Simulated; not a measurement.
# TiIn5: one candidate of a structure search, part 3 of 3

Aim: relax a trial structure of TiIn5 and see where it ends.

DFT PBE, scalar-relativistic, plane waves, PAW. Earlier steps stand in the parts before.

## Step 6: Changing settings: mp_grid.grid [10, 10, 10]

Contents of input.yaml:

```yaml
crystal:
  lattice:
    - [0.0, 4.2239765326, 4.2239765326]
    - [4.2239765326, 0.0, 4.2239765326]
    - [4.2239765326, 4.2239765326, 0.0]
  atoms:
    - { symbol: Ti, position: [0.0, 0.0, 0.0], spin: 1.76 }
    - { symbol: In, position: [0.6252183038, 0.6252183038, 0.6252183038] }
    - { symbol: In, position: [0.1243450887, 0.6252183038, 0.6252183038] }
    - { symbol: In, position: [0.6252183038, 0.6252183038, 0.1243450887] }
    - { symbol: In, position: [0.6252183038, 0.1243450887, 0.6252183038] }
    - { symbol: In, position: [0.25, 0.25, 0.25] }
basis:
  ecutwfc: 420
kpoints:
  mp_grid: { grid: [10, 10, 10] }
hamiltonian:
  xc: pbe
scf:
  occupations: { method: gaussian, width: 0.1 }
output:
  forces: true
  eigenvalues: true
  stress: true
magnetization:
  spin_polarized: true
relax:
  adjacent_minimum: "off"
  f_tol: 0.01
  max_steps: 80
  cell: { stress_tol: 0.05 }
```

Launch:

```bash
dft run input.yaml --threads 1 --pin off --max-ram 2560MiB --backend cpu --events-out ev --progress --plain --runs-dir out
```

What it wrote:

```text
Warning: RAYON_NUM_THREADS=1 ignored (pool sized by the plan → 1); use --threads N
Engine: dft, x86_64-unknown-linux-gnu
Pseudopotentials: kind: paw
Pseudopotential: Ti, paw, valence charge 12, recommended cutoff 420 eV (normal), Ti.paw
Pseudopotential: In, paw, valence charge 13, recommended cutoff 420 eV (normal), In.paw
Functional definition: PBE
  parameter kappa = 0.804
  parameter beta = 0.06672455060314922
  exchange = pbe_x(kappa = kappa, mu = beta*pi^2/3)
  correlation = pbe_c(beta = beta)
Crystal: 6 atoms, lattice volume = 150.728 Å³
Basis set: ecut = 420 eV, 2891 PW (Γ), exchange–correlation on 80×80×80 points (8 copies of the dense FFT grid, shifted against one another)
Bands: 48, of which v1, the nominal top of the filled ones, is band 39 counted from 1 (38 counted from 0)
Symmetry: 24 space group operations
Space group: F-43m (ITA 216), of the structure as read, at distance tolerance 5.3e-5 Å
Magnetic group: BNS 216.74 (UNI 1576), of the structure as read, at distance tolerance 5.3e-5 Å
k-points: 47 of 1000 (time reversal used)
Non-local potential: Ti, projectors of the file, l = 0: 3, l = 1: 2, l = 2: 3, l = 3: 1
Non-local potential: In, projectors of the file, l = 0: 2, l = 1: 2, l = 2: 2, l = 3: 2
PAW form: soft (Blöchl's): semilocal exchange-correlation on the pseudo side does not see the compensation charge
PAW one-centre angular grid: Ti, 590 points (default); XC on 64 Gauss nodes
PAW one-centre angular grid: In, 590 points (default); XC on 64 Gauss nodes
Initial density: superposition of atomic densities (chi_scale 0.1, normalization cell)
Starting moments: Σ|m| = 1.76 μB on 1 of 6 sites
Initial wavefunctions: pseudopotential atomic-orbital guess
Functional: x = pbe(κ = 0.804, μ = 0.2195149727645171), c = pbe(β = 0.06672455060314922)
iter 1 solved again at ethr=8.35e-4 eV; its pass at ethr=3.10e-3 eV (dr2=6.43e-1 eV) is discarded
SCF iter   1: F=—  HF=-30487.335949 eV  |F-HF|=—  |Δ(HF+E_count)|=         —  Δρ=1.17e-2 (↑1.17e-2 ↓9.54e-3)  dr2=6.47e-1  dr2_m=3.80e-2  M=1.586 μB ∫|m|=1.877 μB  β_m=0.30  ethr=8.35e-4  ⟨swp⟩=1.0  Hψ=24170  notcnv=0
Mixer restart at iter 1: flushing history
preconditioner: auto → Kerker (q_TF=auto, 2.439 Å⁻¹)  [metal: Δε(μ)=0.003 eV  Ē_g=13.191 eV  σ=0.100 eV  W_gap=0.01  n_scr=26 (ndim 8)  ℏωp=25.1 eV  f_vac=0.000  D(μ)=3.10/eV (n_scr^D=14)]
spin=Collinear: Kerker preconditioning applied to the charge; magnetization (m = ρ↑ − ρ↓) channel mixes plain (no charge-response kernel on spin).
SCF iter   2: F=—  HF=-30487.263732 eV  |F-HF|=—  |Δ(HF+E_count)|=   7.22e-2  Δρ=8.28e-3 (↑8.28e-3 ↓7.54e-3)  dr2=3.60e-1  dr2_m=1.67e-2  M=1.600 μB ∫|m|=1.911 μB  β_m=0.63  ethr=8.35e-4  ⟨swp⟩=2.0  Hψ=5293  notcnv=0
SCF iter   3: F=—  HF=-30487.297171 eV  |F-HF|=—  |Δ(HF+E_count)|=   3.34e-2  Δρ=2.63e-3 (↑2.63e-3 ↓2.39e-3)  dr2=4.94e-2  dr2_m=5.39e-4  M=1.641 μB ∫|m|=2.008 μB  β_m=0.82  ethr=4.68e-4  ⟨swp⟩=2.0  Hψ=8651  notcnv=0
SCF iter   4: F=—  HF=-30487.290367 eV  |F-HF|=—  |Δ(HF+E_count)|=         —  Δρ=6.50e-4 (↑6.14e-4 ↓6.50e-4)  dr2=2.08e-3  dr2_m=3.08e-4  M=1.684 μB ∫|m|=2.073 μB  β_m=0.82  ethr=6.41e-5  ⟨swp⟩=2.0  Hψ=5614  notcnv=0
Mixer restart at iter 4: flushing history
SCF iter   5: F=—  HF=-30487.291708 eV  |F-HF|=—  |Δ(HF+E_count)|=   1.34e-3  Δρ=7.54e-4 (↑7.54e-4 ↓2.26e-4)  dr2=2.11e-3  dr2_m=1.17e-4  M=1.670 μB ∫|m|=2.055 μB  β_m=0.85  ethr=2.70e-6  ⟨swp⟩=2.2  Hψ=7203  notcnv=0  defer=1
SCF iter   6: F=—  HF=-30487.292473 eV  |F-HF|=—  |Δ(HF+E_count)|=   7.65e-4  Δρ=1.73e-4 (↑1.73e-4 ↓1.48e-4)  dr2=2.70e-4  dr2_m=2.37e-6  M=1.672 μB ∫|m|=2.057 μB  β_m=0.93  ethr=2.70e-6  ⟨swp⟩=2.0  Hψ=8178  notcnv=0  defer=3
SCF iter   7: F=—  HF=-30487.292403 eV  |F-HF|=—  |Δ(HF+E_count)|=   6.96e-5  Δρ=5.04e-5 (↑5.04e-5 ↓4.97e-5)  dr2=1.82e-5  dr2_m=1.38e-6  M=1.673 μB ∫|m|=2.058 μB  β_m=0.96  ethr=3.51e-7  ⟨swp⟩=2.5  Hψ=8148  notcnv=0  defer=2
SCF iter   8: F=—  HF=-30487.292410 eV  |F-HF|=—  |Δ(HF+E_count)|=   6.85e-6  Δρ=1.50e-4 (↑1.50e-4 ↓1.90e-5)  dr2=5.53e-5  dr2_m=8.60e-6  M=1.676 μB ∫|m|=2.062 μB  β_m=0.96  ethr=2.36e-8  ⟨swp⟩=2.0  Hψ=8179  notcnv=0  defer=2
SCF iter   9: F=—  HF=-30487.292411 eV  |F-HF|=—  |Δ(HF+E_count)|=   8.54e-7  Δρ=1.33e-5 (↑1.33e-5 ↓7.53e-6)  dr2=3.73e-7  dr2_m=7.57e-8  M=1.675 μB ∫|m|=2.061 μB  β_m=0.88  ethr=2.36e-8  ⟨swp⟩=2.0  Hψ=8190  notcnv=0  defer=1
SCF iter  10: F=—  HF=-30487.292411 eV  |F-HF|=—  |Δ(HF+E_count)|=   1.37e-7  Δρ=4.24e-6 (↑4.24e-6 ↓2.13e-6)  dr2=1.65e-7  dr2_m=2.12e-9  M=1.675 μB ∫|m|=2.061 μB  β_m=0.93  ethr=4.85e-10  ⟨swp⟩=2.0  Hψ=8179  notcnv=0  defer=1
SCF iter  11: F=—  HF=-30487.292411 eV  |F-HF|=—  |Δ(HF+E_count)|=   7.73e-9  Δρ=1.07e-6 (↑1.07e-6 ↓4.98e-7)  dr2=9.53e-9  dr2_m=1.83e-10  M=1.675 μB ∫|m|=2.061 μB  β_m=0.97  ethr=2.15e-10  ⟨swp⟩=2.0  Hψ=4931  notcnv=0  defer=1
SCF iter  12: F=-30487.292411 eV  HF=-30487.292411 eV  |F-HF|=1.37e-9  |Δ(HF+E_count)|=  6.69e-10  Δρ=6.77e-7 (↑6.77e-7 ↓1.01e-7)  dr2=1.57e-9  dr2_m=1.51e-10  M=1.675 μB ∫|m|=2.061 μB  ethr=1.24e-11  ⟨swp⟩=3.8  Hψ=11196  notcnv=0
the search or the solves at the SCF's close seem to have found levels that the self-consistency loop had missed (the run counts 1). By its estimate they hold under 1e-12 electrons; where the run keeps them, the occupations were computed again with them
SCF 1 converged in 12 iterations: F = -30487.292411 eV  dr2 = 1.57e-9
relax step   1: F+E_penalty+E_count = -30487.29241061 eV  Δ(F+E_penalty+E_count) = +0.000e0 eV  max|allowed force component| = 4.885e-3 eV/Å  Δτ_max = 0.0000 Å  P = +0.379 GPa  Ω = 150.728 Å³  (12 SCF iters, dr2 threshold 1.00e-7 eV, accepted)
Crystal: 6 atoms, lattice volume = 152.092 Å³
Basis set: ecut = 420 eV, 2975 PW (Γ), exchange–correlation on 80×80×80 points (8 copies of the dense FFT grid, shifted against one another)
Initial density: handed on by an earlier stage of this run
Starting moments: Σ|m| = 1.76 μB on 1 of 6 sites; this step starts from the density that it was given
Initial wavefunctions: those handed on with the density
iter 1 solved again at ethr=3.14e-7 eV; its pass at ethr=3.10e-3 eV (dr2=2.42e-4 eV) is discarded
SCF iter   1: F=—  HF=-30487.293692 eV  |F-HF|=—  |Δ(HF+E_count)|=         —  Δρ=5.56e-4 (↑5.56e-4 ↓4.26e-4)  dr2=2.41e-4  dr2_m=3.02e-4  M=1.700 μB ∫|m|=2.085 μB  β_m=0.65  ethr=3.14e-7  ⟨swp⟩=3.0  Hψ=21288  notcnv=0
preconditioner: auto → Kerker (q_TF=auto, 2.380 Å⁻¹)  [metal: Δε(μ)=0.009 eV  Ē_g=13.529 eV  σ=0.100 eV  W_gap=0.05  n_scr=26 (ndim 8)  ℏωp=25.0 eV  f_vac=0.000  D(μ)=3.29/eV (n_scr^D=14)]
spin=Collinear: Kerker preconditioning applied to the charge; magnetization (m = ρ↑ − ρ↓) channel mixes plain (no charge-response kernel on spin).
SCF iter   2: F=—  HF=-30487.293596 eV  |F-HF|=—  |Δ(HF+E_count)|=   9.55e-5  Δρ=1.99e-4 (↑1.99e-4 ↓1.87e-4)  dr2=7.51e-5  dr2_m=4.13e-5  M=1.701 μB ∫|m|=2.087 μB  β_m=0.65  ethr=3.13e-7  ⟨swp⟩=2.0  Hψ=8056  notcnv=0
SCF iter   3: F=—  HF=-30487.293581 eV  |F-HF|=—  |Δ(HF+E_count)|=   1.53e-5  Δρ=3.77e-5 (↑3.17e-5 ↓3.77e-5)  dr2=2.03e-5  dr2_m=1.49e-7  M=1.702 μB ∫|m|=2.088 μB  β_m=0.82  ethr=9.76e-8  ⟨swp⟩=1.9  Hψ=4869  notcnv=0
SCF iter   4: F=—  HF=-30487.293575 eV  |F-HF|=—  |Δ(HF+E_count)|=   5.66e-6  Δρ=1.66e-5 (↑1.66e-5 ↓1.13e-5)  dr2=3.35e-6  dr2_m=1.08e-7  M=1.702 μB ∫|m|=2.088 μB  β_m=0.91  ethr=2.64e-8  ⟨swp⟩=2.0  Hψ=5083  notcnv=0
SCF iter   5: F=—  HF=-30487.293574 eV  |F-HF|=—  |Δ(HF+E_count)|=   1.33e-6  Δρ=1.96e-5 (↑1.96e-5 ↓3.34e-6)  dr2=8.86e-7  dr2_m=1.40e-7  M=1.702 μB ∫|m|=2.089 μB  β_m=0.95  ethr=4.34e-9  ⟨swp⟩=2.0  Hψ=5415  notcnv=0
SCF iter   6: F=—  HF=-30487.293575 eV  |F-HF|=—  |Δ(HF+E_count)|=   1.21e-6  Δρ=1.65e-5 (↑1.65e-5 ↓2.50e-6)  dr2=7.78e-7  dr2_m=1.10e-7  M=1.702 μB ∫|m|=2.089 μB  β_m=0.98  ethr=1.15e-9  ⟨swp⟩=2.0  Hψ=8102  notcnv=0
SCF iter   7: F=—  HF=-30487.293576 eV  |F-HF|=—  |Δ(HF+E_count)|=   4.95e-7  Δρ=1.03e-5 (↑1.03e-5 ↓1.24e-6)  dr2=3.22e-7  dr2_m=3.86e-8  M=1.703 μB ∫|m|=2.089 μB  β_m=0.99  ethr=1.01e-9  ⟨swp⟩=2.0  Hψ=4994  notcnv=0
iter 8 did not close the SCF: its close was put off for a magnetic moment that had not settled (scf_convergence_deferred on its scf_iter line)
SCF iter   8: F=-30487.293576 eV  HF=-30487.293576 eV  |F-HF|=2.31e-7  |Δ(HF+E_count)|=   2.55e-7  Δρ=7.51e-6 (↑7.51e-6 ↓1.07e-6)  dr2=2.52e-7  dr2_m=1.57e-8  M=1.703 μB ∫|m|=2.090 μB  β_m=0.99  ethr=4.18e-10  ⟨swp⟩=2.4  Hψ=13619  notcnv=0
SCF iter   9: F=-30487.293576 eV  HF=-30487.293576 eV  |F-HF|=4.37e-11  |Δ(HF+E_count)|=   1.71e-8  Δρ=1.99e-7 (↑1.99e-7 ↓1.03e-7)  dr2=8.21e-11  dr2_m=2.12e-11  M=1.703 μB ∫|m|=2.090 μB  ethr=3.27e-10  ⟨swp⟩=2.0  Hψ=10069  notcnv=0
SCF 2 converged in 9 iterations: F = -30487.293576 eV  dr2 = 8.21e-11
relax step   2: F+E_penalty+E_count = -30487.29357610 eV  Δ(F+E_penalty+E_count) = -1.165e-3 eV  max|allowed force component| = 6.964e-3 eV/Å  Δτ_max = 0.0011 Å  P = -0.020 GPa  Ω = 152.092 Å³  energy of the carried Pulay correction = -3.370e-4 eV  (9 SCF iters, dr2 threshold 3.58e-7 eV, accepted)
Basis set: ecut = 420 eV, 2975 PW (Γ), exchange–correlation on 90×90×90 points (8 copies of the dense FFT grid, shifted against one another)
Initial wavefunctions: pseudopotential atomic-orbital guess (no wavefunctions were taken with the density)
iter 1 solved again at ethr=2.50e-8 eV; its pass at ethr=3.10e-3 eV (dr2=1.92e-5 eV) is discarded
SCF iter   1: F=—  HF=-30487.293852 eV  |F-HF|=—  |Δ(HF+E_count)|=         —  Δρ=1.27e-5 (↑1.27e-5 ↓1.04e-5)  dr2=8.38e-8  dr2_m=5.73e-9  M=1.703 μB ∫|m|=2.090 μB  β_m=0.65  ethr=2.50e-8  ⟨swp⟩=3.7  Hψ=30127  notcnv=0
preconditioner: auto → Kerker (q_TF=auto, 2.380 Å⁻¹)  [metal: Δε(μ)=0.008 eV  Ē_g=13.525 eV  σ=0.100 eV  W_gap=0.04  n_scr=26 (ndim 8)  ℏωp=25.0 eV  f_vac=0.000  D(μ)=3.28/eV (n_scr^D=14)]
spin=Collinear: Kerker preconditioning applied to the charge; magnetization (m = ρ↑ − ρ↓) channel mixes plain (no charge-response kernel on spin).
SCF iter   2: F=—  HF=-30487.293908 eV  |F-HF|=—  |Δ(HF+E_count)|=   5.55e-5  Δρ=4.47e-6 (↑4.47e-6 ↓3.69e-6)  dr2=1.27e-8  dr2_m=8.04e-10  M=1.703 μB ∫|m|=2.090 μB  β_m=0.56  ethr=1.09e-10  ⟨swp⟩=2.0  Hψ=7940  notcnv=0
SCF iter   3: F=—  HF=-30487.293908 eV  |F-HF|=—  |Δ(HF+E_count)|=   3.30e-7  Δρ=1.49e-6 (↑1.49e-6 ↓1.25e-6)  dr2=2.67e-9  dr2_m=1.92e-10  M=1.703 μB ∫|m|=2.090 μB  β_m=0.78  ethr=1.65e-11  ⟨swp⟩=2.0  Hψ=5353  notcnv=0
SCF iter   4: F=—  HF=-30487.293908 eV  |F-HF|=—  |Δ(HF+E_count)|=   2.71e-8  Δρ=3.79e-7 (↑3.79e-7 ↓1.10e-7)  dr2=3.98e-10  dr2_m=6.46e-11  M=1.703 μB ∫|m|=2.090 μB  β_m=0.89  ethr=3.47e-12  ⟨swp⟩=2.0  Hψ=8040  notcnv=0
SCF iter   5: F=—  HF=-30487.293908 eV  |F-HF|=—  |Δ(HF+E_count)|=  5.38e-10  Δρ=2.09e-7 (↑2.09e-7 ↓7.36e-8)  dr2=2.60e-10  dr2_m=1.53e-11  M=1.703 μB ∫|m|=2.090 μB  β_m=0.94  ethr=1.00e-12  ⟨swp⟩=2.0  Hψ=8085  notcnv=0
SCF iter   6: F=—  HF=-30487.293908 eV  |F-HF|=—  |Δ(HF+E_count)|=  6.55e-11  Δρ=5.12e-8 (↑5.12e-8 ↓2.56e-8)  dr2=5.98e-12  dr2_m=6.20e-13  M=1.703 μB ∫|m|=2.090 μB  β_m=0.97  ethr=1.00e-12  ⟨swp⟩=2.0  Hψ=5180  notcnv=0
SCF iter   7: F=—  HF=-30487.293908 eV  |F-HF|=—  |Δ(HF+E_count)|=  3.64e-11  Δρ=2.79e-8 (↑2.79e-8 ↓1.13e-8)  dr2=1.88e-12  dr2_m=2.70e-13  M=1.703 μB ∫|m|=2.090 μB  β_m=0.99  ethr=1.00e-12  ⟨swp⟩=1.1  Hψ=4526  notcnv=0
SCF iter   8: F=—  HF=-30487.293908 eV  |F-HF|=—  |Δ(HF+E_count)|=         —  Δρ=5.01e-9 (↑5.01e-9 ↓2.33e-9)  dr2=1.21e-13  dr2_m=5.19e-15  M=1.703 μB ∫|m|=2.090 μB  β_m=0.99  ethr=1.00e-12  ⟨swp⟩=1.0  Hψ=4514  notcnv=0
Mixer restart at iter 8: flushing history
SCF iter   9: F=—  HF=-30487.293908 eV  |F-HF|=—  |Δ(HF+E_count)|=         —  Δρ=2.21e-9 (↑2.21e-9 ↓1.42e-9)  dr2=4.22e-14  dr2_m=8.43e-16  M=1.703 μB ∫|m|=2.090 μB  β_m=0.99  ethr=1.00e-12  ⟨swp⟩=1.0  Hψ=4512  notcnv=0
Mixer restart at iter 9: flushing history
SCF iter  10: F=-30487.293908 eV  HF=-30487.293908 eV  |F-HF|=7.28e-12  |Δ(HF+E_count)|=    0.00e0  Δρ=7.77e-10 (↑7.77e-10 ↓5.33e-10)  dr2=3.73e-15  dr2_m=1.36e-16  M=1.703 μB ∫|m|=2.090 μB  ethr=1.00e-12  ⟨swp⟩=1.0  Hψ=9401  notcnv=0
SCF 3 converged in 10 iterations: F = -30487.293908 eV  dr2 = 3.73e-15
relax step   3: F+E_penalty+E_count = -30487.29390789 eV  Δ(F+E_penalty+E_count) = -3.318e-4 eV  max|allowed force component| = 6.961e-3 eV/Å  Δτ_max = 0.0000 Å  P = -0.020 GPa  Ω = 152.092 Å³  stress off target by 2.05e-2 GPa  SCF on the basis re-selected at this cell (its energy is not comparable with the rows above)  (10 SCF iters)
basis re-selected at this cell: Δ(F+E_penalty+E_count) = -3.318e-4 eV, ΔP = -0.001 GPa vs the last step (what re-selecting the basis moved, of the pressure what is left beyond the Pulay correction that the steps carried, after the strain that the cell walked since its last selection, with what the two solves' SCF thresholds leave and, on support functions, any second-order correction that the steps lacked; it is no measure of the basis error at this ecutwfc). The dense FFT grid was sized anew with the basis: this SCF ran on 45×45×45 points, the steps before it on 40×40×40, so part of this shift can come from that change (see relax.cell in the input reference). This SCF's stress stands 2.05e-2 GPa from its target on what of the cell is left free (relax.cell.stress_tol is 5.00e-2 GPa) and its largest allowed force component is 6.96e-3 eV/Å (relax.f_tol is 1.00e-2 eV/Å): within both
SCF converged after 10 iterations
Magnetization: 1.7028 μB (39.3514 up, 37.6486 down)
Absolute magnetization: 2.0871 μB (∫|ρ↑−ρ↓|, with the PAW one-centre terms)
Spin contamination: 0.1361 ħ² per cell (⟨S²⟩ above its minimum at these occupations)
Per-site moments (μB) at R_I (Å): [(1.583144160516021, 1.448750139868621), (-0.022916942082764125, 1.232870045810196), (-0.022916942082764156, 1.232870045810196), (-0.022916942082764253, 1.232870045810196), (-0.0229169420827644, 1.232870045810196), (0.00021079202002647233, 1.449366303115493)]
Free energy (F): -30487.293908 eV
Harris-Foulkes:  -30487.293908 eV  (|F-HF|=7.28e-12)
Internal energy: -30487.277508 eV  (E = F + TS)
E sigma→0 (E₀):  -30487.285708 eV
Entropy (-TS):   -0.016400 eV (-2.733 meV/atom)
Fermi energy:    10.369786 eV
--- Per-component energies (eV) ---
  E_band       = -313.876330
  E_kinetic    = 1479.051058
  E_local      = -6475.772073  (includes V_loc(G=0)·N_el)
  E_nonlocal   = 1843.388250
  E_hartree    = 2566.678307
  E_xc         = -1174.669787
  E_vxc        = -618.686238  (∫ρ·V_xc dr)
  E_paw        = -21814.423290  (= ΣΔE_a)
  E_vpaw       = -1675.214198  (= ΣTr[D̂ρ^β])
  E_aug_tail   = 0.000261  (compensation charges beyond the density's cutoff)
  E_ewald      = -6911.530234
  E_smearing   = -0.016400  (= −TS)
  E_closure    = 0.000000  (closes the sum)
  Σ components = -30487.293908   (vs F -30487.293908, Δ=0.00e0)
--- Forces (eV/Å), atoms counted from 1 ---
  atom   1  Ti    -0.00000000    -0.00000000    -0.00000000
  atom   2  In    -0.00696141    -0.00696141    -0.00696141
  atom   3  In    -0.00696141     0.00696141     0.00696141
  atom   4  In     0.00696141     0.00696141    -0.00696141
  atom   5  In     0.00696141    -0.00696141     0.00696141
  atom   6  In     0.00000000     0.00000000     0.00000000
  max |Σ_I F_I| component: 1.02e-16 eV/Å
--- Stress (GPa, compression-positive) ---
       -0.020496      -0.000000      -0.000000
       -0.000000      -0.020496       0.000000
       -0.000000      -0.000000      -0.020496
  P = ⅓ Tr σ = -0.0205 GPa (-0.205 kbar)
--- Band table (eV; the first three rows and the last of 94) ---
  k-point 0 ↑: bands = ["-47.6174", "-23.8813", "-23.8813", "-23.8813", "-4.9798", "-4.6970", "-4.6970", "-4.6970", "-4.6424", "-4.6424", "-4.3465", "-4.3465", "-4.3465", "-4.1311", "-4.1311", "-4.1088", "-4.1088", "-4.1088", "-4.0986", "-4.0986", "-4.0986", "-3.9818", "-3.9818", "-3.9818", "-3.9768", "-3.9768", "-3.8172", "-3.8172", "-3.8172", "0.7950", "6.3462", "7.4050", "7.4548", "7.4548", "7.4548", "8.1040", "8.1040", "8.1040", "9.2030", "9.2030", "11.0205", "11.0205", "11.0205", "11.7644", "11.7644", "11.7644", "12.0424", "12.3590"]
  k-point 1 ↑: bands = ["-47.6174", "-23.8813", "-23.8813", "-23.8813", "-4.9650", "-4.6927", "-4.6864", "-4.6864", "-4.6334", "-4.6334", "-4.3480", "-4.3429", "-4.3429", "-4.1368", "-4.1368", "-4.1134", "-4.1134", "-4.1092", "-4.1090", "-4.0938", "-4.0938", "-3.9909", "-3.9909", "-3.9884", "-3.9700", "-3.9700", "-3.8358", "-3.8358", "-3.8172", "0.8567", "5.8954", "6.8867", "7.3138", "7.3138", "7.7211", "8.2295", "8.2295", "8.9210", "9.2606", "9.2606", "10.7372", "10.9330", "10.9330", "11.6108", "11.6253", "11.6253", "12.7551", "12.7731"]
  k-point 2 ↑: bands = ["-47.6174", "-23.8814", "-23.8813", "-23.8813", "-4.9251", "-4.6783", "-4.6672", "-4.6672", "-4.5961", "-4.5961", "-4.3518", "-4.3320", "-4.3320", "-4.1564", "-4.1564", "-4.1476", "-4.1142", "-4.1142", "-4.1094", "-4.0910", "-4.0910", "-4.0013", "-4.0013", "-3.9997", "-3.9683", "-3.9683", "-3.8852", "-3.8852", "-3.8172", "1.0404", "5.0133", "6.4631", "7.0884", "7.0884", "8.1759", "8.3459", "8.3459", "9.4734", "9.4734", "9.7364", "10.7028", "10.7832", "10.7832", "11.5710", "11.5710", "11.7494", "13.5557", "13.5557"]
  k-point 46 ↓: bands = ["-46.2921", "-22.5532", "-22.5532", "-22.5532", "-4.6429", "-4.6348", "-4.5884", "-4.5808", "-4.4177", "-4.4059", "-4.3702", "-4.3624", "-4.2944", "-4.2631", "-4.2548", "-4.2453", "-4.2269", "-4.1851", "-4.1380", "-4.1190", "-4.0917", "-4.0863", "-4.0256", "-4.0244", "-4.0113", "-3.9918", "-3.9874", "-3.9791", "-3.9615", "2.8606", "2.8675", "4.2631", "5.3027", "7.4412", "8.7432", "8.9712", "9.8293", "11.1649", "11.2887", "11.5187", "11.8426", "11.8482", "12.6957", "12.7511", "13.1858", "14.0051", "14.0558", "14.3594"]
--- Relaxed structure (2 steps of the walk, 2 accepted, 1 SCFs on fresh bases) ---
  F+E_penalty+E_count = -30487.29390789 eV   max|allowed force component| = 6.961e-3 eV/Å   (the final SCF, on the basis selected at the relaxed cell)
  cell:  # Å, volume = 152.0917 Å³
    - [-3.0572232197373547e-34, 4.236675653292783, 4.236675653292783]
    - [4.236675653292783, 6.1144464394747095e-34, 4.236675653292783]
    - [4.236675653292783, 4.236675653292783, 2.9553157790794424e-33]
  atoms:
    - { symbol: Ti, position: [4.277967945283383e-21, -4.277967945283389e-21, -4.277967945283371e-21] }
    - { symbol: In, position: [0.6252923366630039, 0.6252923366630039, 0.6252923366630039] }
    - { symbol: In, position: [0.12412299001098814, 0.6252923366630039, 0.6252923366630039] }
    - { symbol: In, position: [0.6252923366630039, 0.6252923366630039, 0.12412299001098814] }
    - { symbol: In, position: [0.6252923366630039, 0.12412299001098814, 0.6252923366630039] }
    - { symbol: In, position: [0.24999999999999992, 0.24999999999999992, 0.24999999999999992] }
```

Run time: 1.8 min. Hardware: 1 thread of Intel Xeon 6975P-C (Granite Rapids), shared host; peak memory 0.8 GiB.

```csv
run,ending,energy change,pressure (GPa),gap (eV),abs. moment (μB),force (eV/Å),cycles,time
step 5,converged,0,0.0,0.00,2.09,0.01,-,81 s
variant,converged,-2.9 meV/atom,0.0,0.00,2.09,0.01,-,1.8 min
```

Changing the k-point mesh moves the energy by -2.9 meV/atom. The energy is not variational in the mesh, so the sign tells nothing.

## Step 7: Results

The summary covers parts 1 to 3. Changes of volume or cell count from the first structure of part 1.

```
                              quantity                                                                      value
symmetry at the end (tolerance 0.05 Å)                                                space group F-43m (No. 216)
                     conventional cell  a = 8.474 Å, b = 8.474 Å, c = 8.474 Å, α = 90.00°, β = 90.00°, γ = 90.00°
                                volume                                                              25.36 Å³/atom
              energy over the elements                                                              +0.27 eV/atom
                       gap on the mesh                                                               none (metal)
                          total moment                                                               1.74 μB/cell
```

**Reading.** The space group F-43m (No. 216) is kept, and the volume per atom grows by 10.8 % from the first guess. The formation energy is positive, so the separate elements lie lower. No finished test with a distortion of lower symmetry is shown, so the end may be a saddle point. Other magnetic orders were not searched.
